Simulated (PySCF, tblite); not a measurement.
# C₄H₁₀BS radical: geometry, infrared bands and EPR parameters

Aim: predict the infrared bands and EPR parameters of C₄H₁₀BS radical (`CB(C)CC[S]`).

Computed with tblite 0.8.0 and PySCF 2.14.0, with density-fitted response routines of our own, on a single molecule in the gas phase. Atoms are numbered from 0 throughout.

### 1 The starting structure

16 atoms, charge 0, multiplicity 2; geometry from: force field or distance geometry start.

Bonds of the start (Å): C0–B1 1.60, B1–C2 1.58, B1–C3 1.60, C3–C4 1.54, C4–S5 1.78, C0–H6 1.10, C0–H7 1.11, C0–H8 1.11, C2–H9 1.11, C2–H10 1.11, C2–H11 1.12, C3–H12 1.11, C3–H13 1.11, C4–H14 1.10, C4–H15 1.12.

### 2 Relaxing the molecule with GFN2-xTB

What the job is given:

```
{"job": {"kind": "relax", "xc": "GFN2-xTB", "basis": "xTB"}, "charge": 0, "multiplicity": 2}
C     -1.131600    -1.379900    -0.295500
B     -0.572900     0.108200    -0.157000
C     -1.512400     1.293500     0.307500
C      0.959700     0.417600    -0.515100
C      1.914000    -0.303000     0.459200
S      3.596000     0.110300     0.050700
H     -0.606600    -2.052000     0.399000
H     -2.218100    -1.397600    -0.055700
H     -0.983100    -1.731800    -1.334700
H     -1.122300     1.758500     1.232900
H     -1.565300     2.059000    -0.501400
H     -2.551600     0.922800     0.505300
H      1.126000     1.508200    -0.439600
H      1.158000     0.077300    -1.551600
H      1.792700    -1.394100     0.373200
H      1.709900     0.011700     1.511400
```

On the command line:

```bash
$ OMP_NUM_THREADS=1 python probes_run.py task.json out
```

This one command runs all jobs of the session in turn.

What it wrote:

```text
step      E/eV     max force
  0    -491.96011    1.028
  1    -492.03686    0.559
  2    -492.09011    0.393
  3    -492.09740    0.208
  4    -492.10052    0.127
  5    -492.10222    0.176
  6    -492.10485    0.152
  7    -492.10628    0.100
  8    -492.10725    0.071
  9    -492.10783    0.060
 10    -492.10833    0.052
 11    -492.10872    0.063
 12    -492.10902    0.044
 13    -492.10922    0.031
 14    -492.10938    0.030
 15    -492.10957    0.039
 16    -492.10984    0.046
 17    -492.11013    0.044
 18    -492.11032    0.029
 19    -492.11040    0.027
 20    -492.11046    0.033
 21    -492.11056    0.032
 22    -492.11069    0.036
 23    -492.11081    0.032
 24    -492.11087    0.017
 25    -492.11091    0.014
 26    -492.11094    0.014
 27    -492.11097    0.012
 28    -492.11099    0.011
 29    -492.11101    0.011
 30    -492.11104    0.016
 31    -492.11108    0.018
 32    -492.11113    0.017
 33    -492.11117    0.020
 34    -492.11122    0.021
 35    -492.11129    0.025
 36    -492.11139    0.031
 37    -492.11154    0.033
 38    -492.11169    0.033
 39    -492.11186    0.032
 40    -492.11208    0.055
 41    -492.11238    0.065
 42    -492.11270    0.050
 43    -492.11298    0.034
 44    -492.11322    0.039
 45    -492.11359    0.064
 46    -492.11438    0.107
 47    -492.11574    0.156
 48    -492.11710    0.153
 49    -492.10066    0.554
 50    -492.11911    0.068
 51    -492.11958    0.064
 52    -492.12076    0.101
 53    -492.12125    0.073
 54    -492.12301    0.051
 55    -492.12372    0.062
 56    -492.12464    0.064
 57    -492.12557    0.065
 58    -492.12698    0.079
 59    -492.12831    0.077
 60    -492.12964    0.075
 61    -492.13088    0.089
 62    -492.13020    0.209
 63    -492.13322    0.097
 64    -492.13439    0.084
 65    -492.13660    0.115
 66    -492.13735    0.080
 67    -492.13785    0.082
 68    -492.13989    0.061
 69    -492.14062    0.055
 70    -492.14131    0.053
 71    -492.14162    0.054
 72    -492.14194    0.041
 73    -492.14220    0.031
 74    -492.14241    0.027
 75    -492.14255    0.032
 76    -492.14271    0.035
 77    -492.14294    0.031
 78    -492.14321    0.031
 79    -492.14342    0.033
 80    -492.14354    0.030
 81    -492.14363    0.024
 82    -492.14374    0.022
 83    -492.14384    0.021
 84    -492.14392    0.025
 85    -492.14399    0.023
 86    -492.14408    0.019
 87    -492.14418    0.019
 88    -492.14427    0.019
 89    -492.14432    0.015
 90    -492.14437    0.014
 91    -492.14442    0.017
 92    -492.14448    0.019
 93    -492.14454    0.016
 94    -492.14459    0.018
 95    -492.14465    0.016
 96    -492.14470    0.018
 97    -492.14475    0.017
 98    -492.14479    0.012
 99    -492.14482    0.013
100    -492.14485    0.014
101    -492.14490    0.017
102    -492.14495    0.017
103    -492.14501    0.019
104    -492.14508    0.019
105    -492.14518    0.022
106    -492.14528    0.024
107    -492.14532    0.049
108    -492.14544    0.031
109    -492.14557    0.024
110    -492.14581    0.025
111    -492.14675    0.060
112    -492.14726    0.067
113    -492.14783    0.096
114    -492.14880    0.072
115    -492.14964    0.075
116    -492.15037    0.087
117    -492.15098    0.066
118    -492.15154    0.047
119    -492.15186    0.038
120    -492.15212    0.030
121    -492.15225    0.027
122    -492.15232    0.019
123    -492.15239    0.019
124    -492.15246    0.021
125    -492.15254    0.024
126    -492.15265    0.023
127    -492.15276    0.022
128    -492.15288    0.027
129    -492.15297    0.026
130    -492.15311    0.028
131    -492.15339    0.032
132    -492.15386    0.066
133    -492.15460    0.087
134    -492.15477    0.131
135    -492.15646    0.146
136    -492.15780    0.092
137    -492.15835    0.173
138    -492.15988    0.109
139    -492.15997    0.166
140    -492.16166    0.070
141    -492.16266    0.086
142    -492.16379    0.107
143    -492.16448    0.053
144    -492.16497    0.044
145    -492.16533    0.033
146    -492.16558    0.038
147    -492.16581    0.039
148    -492.16604    0.043
149    -492.16632    0.042
150    -492.16671    0.035
151    -492.16689    0.032
152    -492.16715    0.033
153    -492.16740    0.052
154    -492.16775    0.056
155    -492.16834    0.066
156    -492.16913    0.081
157    -492.16916    0.076
158    -492.16958    0.037
159    -492.16975    0.046
160    -492.16998    0.047
161    -492.17024    0.039
162    -492.17043    0.038
163    -492.17058    0.021
164    -492.17068    0.035
165    -492.17080    0.029
166    -492.17090    0.015
167    -492.17096    0.014
168    -492.17100    0.013
169    -492.17104    0.015
170    -492.17107    0.017
171    -492.17109    0.013
172    -492.17111    0.018
173    -492.17114    0.018
174    -492.17121    0.013
175    -492.17124    0.016
176    -492.17129    0.023
177    -492.17132    0.022
178    -492.17137    0.025
179    -492.17143    0.025
180    -492.17153    0.037
181    -492.17163    0.035
182    -492.17174    0.022
183    -492.17181    0.022
184    -492.17187    0.017
185    -492.17193    0.012
186    -492.17197    0.013
187    -492.17199    0.008
```

The steps of the relaxation: (not every step is listed)

```csv
step,energy from step 0 (eV),largest force (eV/Å)
0,0.0000,1.0285
1,-0.0768,0.5595
2,-0.1300,0.3929
3,-0.1373,0.2081
4,-0.1404,0.1273
5,-0.1421,0.1757
6,-0.1447,0.1520
7,-0.1462,0.1002
8,-0.1471,0.0707
25,-0.1508,0.0137
42,-0.1526,0.0498
59,-0.1682,0.0773
76,-0.1826,0.0345
93,-0.1844,0.0161
110,-0.1857,0.0247
127,-0.1927,0.0218
144,-0.2049,0.0445
161,-0.2101,0.0393
178,-0.2113,0.0248
182,-0.2116,0.0223
183,-0.2117,0.0221
184,-0.2118,0.0174
185,-0.2118,0.0121
186,-0.2119,0.0132
187,-0.2119,0.0083
```

Distances of close pairs at the start and the end, largest changes first:

```csv
bond,before (Å),after (Å),change (Å)
C2–H11,1.121,1.089,-0.032
C2–H10,1.115,1.087,-0.028
C4–H15,1.117,1.091,-0.026
C0–H7,1.113,1.087,-0.026
C4–S5,1.780,1.803,+0.024
C0–B1,1.596,1.575,-0.021
B1–C3,1.604,1.585,-0.019
C3–C4,1.542,1.525,-0.017
```

The next job starts from the end point, and lists it.

### 3 Harmonic vibrations with GFN2-xTB

What the job is given:

```
{"job": {"kind": "ir", "xc": "GFN2-xTB", "basis": "xTB"}, "charge": 0, "multiplicity": 2}
C     -1.036930    -1.299129     0.271988
B     -0.584546     0.184305     0.000084
C     -1.654172     1.335622    -0.109478
C      0.944062     0.563195    -0.176118
C      1.952943    -0.567668    -0.004464
S      3.646419    -0.000290    -0.252936
H     -0.501469    -1.738136     1.112330
H     -2.101394    -1.406160     0.464390
H     -0.799154    -1.927089    -0.586929
H     -2.119061     1.495823     0.863617
H     -1.254840     2.291849    -0.437995
H     -2.467282     1.062720    -0.780416
H      1.199989     1.366671     0.521907
H      1.081842     1.000916    -1.170476
H      1.778276    -1.365170    -0.728129
H      1.907718    -0.988516     1.001214
```

What it wrote:

```text
mode    cm-1     km/mol
  1      37.1      0.50
  2      69.9      0.52
  3      77.6      0.17
  4     105.4      6.91
  5     128.7      1.45
  6     227.2      0.46
  7     311.5      1.10
  8     315.1      0.19
  9     378.0      3.85
 10     636.3      7.97
 11     693.4      0.53
 12     717.8      0.54
 13     756.7      3.45
 14     802.0     24.73
 15     864.5      3.14
 16     871.5      1.32
 17     902.7    151.51
 18    1043.8     27.77
 19    1056.8     11.84
 20    1120.0     90.15
 21    1171.0    225.94
 22    1201.8     31.22
 23    1231.7      3.98
 24    1290.3     59.89
 25    1382.3     36.44
 26    1388.6     16.43
 27    1420.7      2.46
 28    1451.8     11.06
 29    1483.3      1.71
 30    1486.7      1.36
 31    1489.0      2.43
 32    1494.1      0.55
 33    2937.2     11.34
 34    2960.2     17.13
 35    2962.3      4.16
 36    2970.8     14.72
 37    2998.6      1.81
 38    3001.5     47.06
 39    3020.0     11.93
 40    3022.2     34.32
 41    3040.8     24.83
 42    3043.6     48.36
```

The strongest bands and the atoms that carry them (share of the mass-weighted mode):

```csv
cm⁻¹,km/mol,atoms
903,151.5,B1 26 %
1120,90.2,B1 50 %
1171,225.9,B1 60 %
1290,59.9,"H12 28 %, H13 25 %, C3 24 %"
1382,36.4,"H9 22 %, H11 21 %, H10 14 %, C2 12 %"
3002,47.1,"H9 50 %, H8 29 %"
3022,34.3,"H11 53 %, H6 26 %"
3044,48.4,H7 83 %
```

### 4 g tensor and hyperfine couplings: B3LYP/pcH-1

Same as in step 3 but for these lines:

```diff
@@ -1,2 +1,2 @@
-{"job": {"kind": "ir", "xc": "GFN2-xTB", "basis": "xTB"}, "charge": 0, "multiplicity": 2}
+{"job": {"kind": "epr", "basis": "pcH-1"}, "charge": 0, "multiplicity": 2}
 C     -1.036930    -1.299129     0.271988
```

Method: UKS B3LYP, pcH-1 on B C H S, non-relativistic, mean-field spin-orbit, GIAO.

What it wrote:

```text
UKS, coarse grid
  cycle   1  E = -581.41099096  |g| = 4.06e-01
  cycle   2  E = -581.38866847  |g| = 4.49e-01
  cycle   3  E = -581.49358847  |g| = 3.43e-02
  cycle   4  E = -581.49402332  |g| = 2.43e-02
  cycle   5  E = -581.49433521  |g| = 4.80e-03
  cycle   6  E = -581.49434502  |g| = 2.05e-03
  cycle   7  E = -581.49434688  |g| = 4.03e-04
UKS, final grid
  cycle   1  E = -581.49437386  |g| = 4.55e-04
  cycle   2  E = -581.49437377  |g| = 6.40e-04
  cycle   3  E = -581.49437398  |g| = 5.62e-05
  cycle   4  E = -581.49437398  |g| = 2.13e-05
E = -581.49437398 Eh   <S^2> = 0.7527 (exact 0.7500)
g shifts (ppm)      1          2          3
  rmc          -217       -217       -217
  gc            -17         52         32
  oz_so         135      19465    1256176
  total         -98      19334    1256043
hyperfine (MHz)  atom isotope    a_iso     a_fc   dipolar eigenvalues
    0   13C      -0.00      -0.00     -0.26     -0.04      0.29
    1   11B      -1.31      -1.31     -0.26     -0.24      0.51
    2   13C      -0.17      -0.17     -0.11     -0.10      0.21
    3   13C      -2.06      -2.06     -0.56     -0.54      1.11
    4   13C     -15.33     -15.33     -3.34     -1.91      5.25
    5   33S      14.94      14.94    -88.65    -87.35    176.01
    6    1H       0.25       0.25     -0.91     -0.77      1.69
    7    1H      -0.05      -0.05     -0.44     -0.38      0.81
    8    1H       0.51       0.51     -0.83     -0.67      1.51
    9    1H      -0.06      -0.06     -0.35     -0.34      0.69
   10    1H      -0.03      -0.03     -0.48     -0.45      0.93
   11    1H      -0.07      -0.07     -0.32     -0.31      0.63
   12    1H      -0.06      -0.06     -2.69     -2.52      5.21
   13    1H      -0.12      -0.12     -2.71     -2.55      5.26
   14    1H      78.48      78.48     -5.35     -2.24      7.60
   15    1H      79.84      79.84     -5.38     -2.23      7.61
```

It took 29 s on 1 thread of AMD EPYC 9R45, shared host; peak memory 0.94 GiB.

Principal g values 2.00222, 2.02165, 3.25836; g(iso) = 2.42741, against 2.00232 for a free electron. They are not to be trusted: the run shows nearly degenerate orbitals, where second-order g theory doesn't apply.

Hyperfine couplings; where a row names several nuclei, a(iso) is their mean (it holds for fast rotation or exchange) and the dipolar term the largest among them:

```csv
nuclei,isotope,a(iso) (MHz),"a(iso) (G, at g = 2.0023)",largest dipolar term (MHz)
"H14, H15",1H,79.2,28.2,7.6
C4,13C,-15.3,-5.5,5.2
S5,33S,14.9,5.3,176.0
C3,13C,-2.1,-0.7,1.1
B1,11B,-1.3,-0.5,0.5
"H6, H7, H8, H9, H10, H11",1H,0.1,0.0,1.7
"H12, H13",1H,-0.1,0.0,5.3
"C0, C2",13C,-0.1,0.0,0.3
```

Mulliken spin populations:

C0 0.00; B1 0.00; C2 0.00; C3 0.00; C4 -0.04; S5 0.98; H6 0.00; H7 0.00; H8 0.00; H9 0.00; H10 0.00; H11 0.00; H12 0.00; H13 0.00; H14 0.03; H15 0.03

The fields below are evaluated on a grid from the run's orbitals.

ELF in a plane through or near 8 of the atoms.

Ten even steps from ' ' (0.00) to '@' (1.00):
```
                                                        
                                                        
                                                        
          --====..              --####==                
        ::**%%##--              %%@@@@%%::              
      ::**%%@@@@**    ::--::  ..@@@@@@@@--              
    ..==####%%@@**  ..++**==    ##@@@@##::              
  ..==##%%--**++**..--++--==::::**++::++==..            
  ::**%%@@----**%%**%%==++**##++@@==::****--..          
  ::##@@@@%%**%%**..##%%**@@::==##%%++**++--..          
  ..++%%@@%%++==--##--++==**..----++::::--..            
    --****==..::++**++::  ::%%@@##::                    
        ..    ..--==::    --==--**##**..                
                  ..    ..++::++**@@@@@@::              
                        ::++**==@@@@@@@@**              
                        ..::----++@@@@@@--              
                            ......==++--                
                                                        
                                                        
                                                        
```
The map spans 12.2 Å across and 9.1 Å up, centred on the molecule. Atoms in the plane (x, y in Å): C0 (0.7, -1.5), B1 (0.6, 0.0), C2 (1.9, 0.9), C3 (-0.8, 0.8), C4 (-2.0, 0.0), S5 (-3.5, 1.0), H7 (1.7, -2.0), H10 (1.8, 1.9).

On the surface of density 0.002 e/bohr³ the electrostatic potential runs from -1.03 V near S5 to 1.22 V near B1.

The spin density lies nearest to S5 89 %.

### 5 What came out

| quantity | value |
| --- | --- |
| strongest single infrared mode (GFN2-xTB) | 1171 cm⁻¹, 226 km/mol |
| zero-point energy (GFN2-xTB) | 82.3 kcal/mol |
| g(iso) (B3LYP) | 2.42741 |
| ⟨S²⟩ | 0.753 (exact 0.75) |
| largest a(iso) (averaged by class) | 1H on H14, H15, 79.2 MHz |
| potential on the surface of density 0.002 e/bohr³, 1st and 99th percentile | -1.03 V and 1.22 V |
| property runs in this session | 1, of which 0 failed and 1 gave unsound results |

In words: Relaxing lowered the energy by 0.212 eV in 187 steps; the close pair that moved most is C2–H11, from 1.121 to 1.089 Å. All 42 modes are real, so the xTB geometry is a minimum. The strongest single mode, at 1171 cm⁻¹, moves mainly B1. Unscaled tight-binding wavenumbers are off by several per cent, some by more. Its intensities can rank the bands wrongly. Most of the unpaired spin sits on S5 (0.98 e). The isotropic g lies 425.1 ppt above the free-electron value. These values are not to be trusted: the run shows nearly degenerate orbitals, where second-order g theory doesn't apply. These values are for one conformer; the search (at its own cheap level) found 2 more, at 0.62, 1.65 kcal/mol, and measured spectra average over such forms.
